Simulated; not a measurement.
# C3H8Te (SMILES CC(C)[TeH]): CCSD(T)/def2-SVP (core potential)

Aim: the vertical ionisation energy of C3H8Te at CCSD(T)/def2-SVP (core potential), from 2 runs. 

The results are computed with an electronic-structure code.

27 further runs of the same task are left out: 27 set aside as unsound or not needed. Runs told in other sessions of the task aren't counted.

## (1) The system as given

C3H8Te has 12 atoms, charge 0, and is taken as a singlet. As SMILES, `CC(C)[TeH]`. The shape is that of a PBE0-D4/def2-TZVP optimisation. This is one conformer, not always the lowest.

Bond lengths: C1–C2 1.516 Å, C2–C3 1.513 Å, C2–Te4 2.171 Å, C1–H5 1.092 Å, C1–H6 1.094 Å, C1–H7 1.095 Å, C2–H8 1.091 Å, C3–H9 1.093 Å, C3–H10 1.091 Å, C3–H11 1.097 Å, Te4–H12 1.659 Å. Some angles: C1–C2–C3 112.6°, C1–C2–Te4 107.5°, C3–C2–Te4 111.6°, C1–C2–H8 109.7°, C3–C2–H8 110.4°, Te4–C2–H8 104.6°, C2–C1–H5 112.2°, C2–C1–H6 111.3°, C2–C1–H7 109.8°, C2–C3–H9 111.1°.

## (2) The energy at CCSD(T)/def2-SVP (core potential)

Input file job.yaml:

```yaml
crystal:
  periodic: [false, false, false]
  atoms:
    - {symbol: C, position_ang: [-0.017800, 0.784000, -1.235700]}
    - {symbol: C, position_ang: [0.062100, -0.336600, -0.217200]}
    - {symbol: C, position_ang: [0.596700, 0.130200, 1.119500]}
    - {symbol: Te, position_ang: [-1.924600, -1.192400, -0.030700]}
    - {symbol: H, position_ang: [-0.376900, 0.434100, -2.206000]}
    - {symbol: H, position_ang: [-0.680400, 1.584100, -0.893700]}
    - {symbol: H, position_ang: [0.975100, 1.220700, -1.384500]}
    - {symbol: H, position_ang: [0.676400, -1.148500, -0.609900]}
    - {symbol: H, position_ang: [-0.039800, 0.908700, 1.546900]}
    - {symbol: H, position_ang: [0.661300, -0.685200, 1.841800]}
    - {symbol: H, position_ang: [1.603100, 0.546700, 0.991900]}
    - {symbol: H, position_ang: [-1.458300, -2.300900, 1.111600]}
basis:
  gaussian: {orbitals: def2-SVP}
total_charge: 0
correlation: {method: ccsd_t, frozen_orbitals: {C: 1, H: 0, Te: 4}}
accuracy: high
scf: {omitted_lower_state_checks: [cluster_reference, increment]}
```

Started as:

```bash
$ dft run job.yaml --threads 1 --pin off --max-ram 2610MiB --events-out events.jsonl --progress --plain --runs-dir runs
```

Standard output, cut to the lines that bear on the results:

```text
Warning: RAYON_NUM_THREADS=1 ignored (pool sized by the plan → 1); use --threads N
Functional definition: HF
  name "HF"
[...]
2778 factors; integrals over basis functions are off by at most 3.3e-9 eV
[...]
mean field -10480.61108835 eV, -385.1553534836 hartree, gradient 9.7e-9 eV, S^2 0.000000; 0 other end points of the search recorded, 0 dependent functions left out
7 core orbitals not correlated: weight in the atoms' cores, before any rotation towards them, 1.000 or more for the frozen orbitals, at most 0.000 for the correlated occupied ones
reference -10480.61108835 eV, -385.1553534836 hartree; 18, 18 occupied and 83, 83 virtual orbitals, 2778 factors
second order -15.36400914 eV of doubles, -0.00000000 eV of singles
cycle   1  -16.32802703 eV  change   -9.6e-1 eV  update   8.7e-2
[...]
cycle  20  -16.85721066 eV  change  -9.6e-10 eV  update   3.7e-9
perturbative correction -0.51153909 eV, -0.0187987148 hartree
Total energy: -10497.97983810 eV, -385.7936432640 hartree
Checks for a lower state left out: cluster_reference, increment
```

Wall time 1.7 min (1 thread of Arm Neoverse V1, shared host); peak memory 1 GiB.

## (3) The doublet cation at the same level

Edit job.yaml of step 2 so:

```diff
@@ -1 +1,3 @@
+basis:
+  gaussian: {orbitals: def2-SVP}
 crystal:
@@ -15,7 +17,6 @@
     - {symbol: H, position_ang: [-1.458300, -2.300900, 1.111600]}
-basis:
-  gaussian: {orbitals: def2-SVP}
-total_charge: 0
+scf: {omitted_lower_state_checks: [cluster_reference, increment]}
 correlation: {method: ccsd_t, frozen_orbitals: {C: 1, H: 0, Te: 4}}
+magnetization: {spin_polarized: true, initial_magnetization: 1}
 accuracy: high
-scf: {omitted_lower_state_checks: [cluster_reference, increment]}
+total_charge: 1
```

Started as:

```bash
$ dft run job.yaml --threads 1 --pin off --max-ram 2610MiB --events-out events.jsonl --progress --plain --runs-dir runs
```

Standard output, cut to the lines that bear on the results:

```text
Warning: RAYON_NUM_THREADS=1 ignored (pool sized by the plan → 1); use --threads N
Functional definition: HF
  name "HF"
[...]
2778 factors; integrals over basis functions are off by at most 3.3e-9 eV
[...]
mean field -10473.42362622 eV, -384.8912191222 hartree, gradient 1.1e-8 eV, S^2 0.765823; 0 other end points of the search recorded, 0 dependent functions left out
7 core orbitals not correlated: weight in the atoms' cores, before any rotation towards them, 1.000 or more for the frozen orbitals, at most 0.000 for the correlated occupied ones
reference -10473.42362622 eV, -384.8912191222 hartree; 18, 17 occupied and 83, 84 virtual orbitals, 2778 factors
second order -14.62158998 eV of doubles, -0.00000000 eV of singles
cycle   1  -15.64505586 eV  change    -1.0e0 eV  update   8.9e-2
[...]
cycle  24  -16.19259120 eV  change  -4.4e-11 eV  update   3.5e-9
perturbative correction -0.49383270 eV, -0.0181480170 hartree
Total energy: -10490.11005013 eV, -385.5044338902 hartree
Checks for a lower state left out: cluster_reference, increment
```

Run time: 7 min. Hardware: 1 thread of Arm Neoverse V1, shared host; peak memory 2 GiB.

## (4) What came out

At CCSD(T)/def2-SVP (core potential), 7 core orbitals frozen:

```
                                                   quantity          value
                               singlet C3H8Te: total energy  -385.79364 Eh
singlet C3H8Te: correlation energy (7 core orbitals frozen)     -638.3 mEh
                             singlet C3H8Te: (T) correction     -18.80 mEh
                              singlet C3H8Te: T1 diagnostic          0.008
                               doublet cation: total energy  -385.50443 Eh
doublet cation: correlation energy (7 core orbitals frozen)     -613.2 mEh
                             doublet cation: (T) correction     -18.15 mEh
          doublet cation: ⟨S²⟩ of the reference determinant          0.766
                              doublet cation: T1 diagnostic          0.010
         vertical ionisation energy (to the doublet cation)       7.870 eV
```

**Reading.** Removing an electron at fixed nuclei costs 7.87 eV (181 kcal/mol). The triples (singlet C3H8Te) make up 2.9 % of the correlation energy. The triples (doublet cation) make up 3.0 % of the correlation energy.
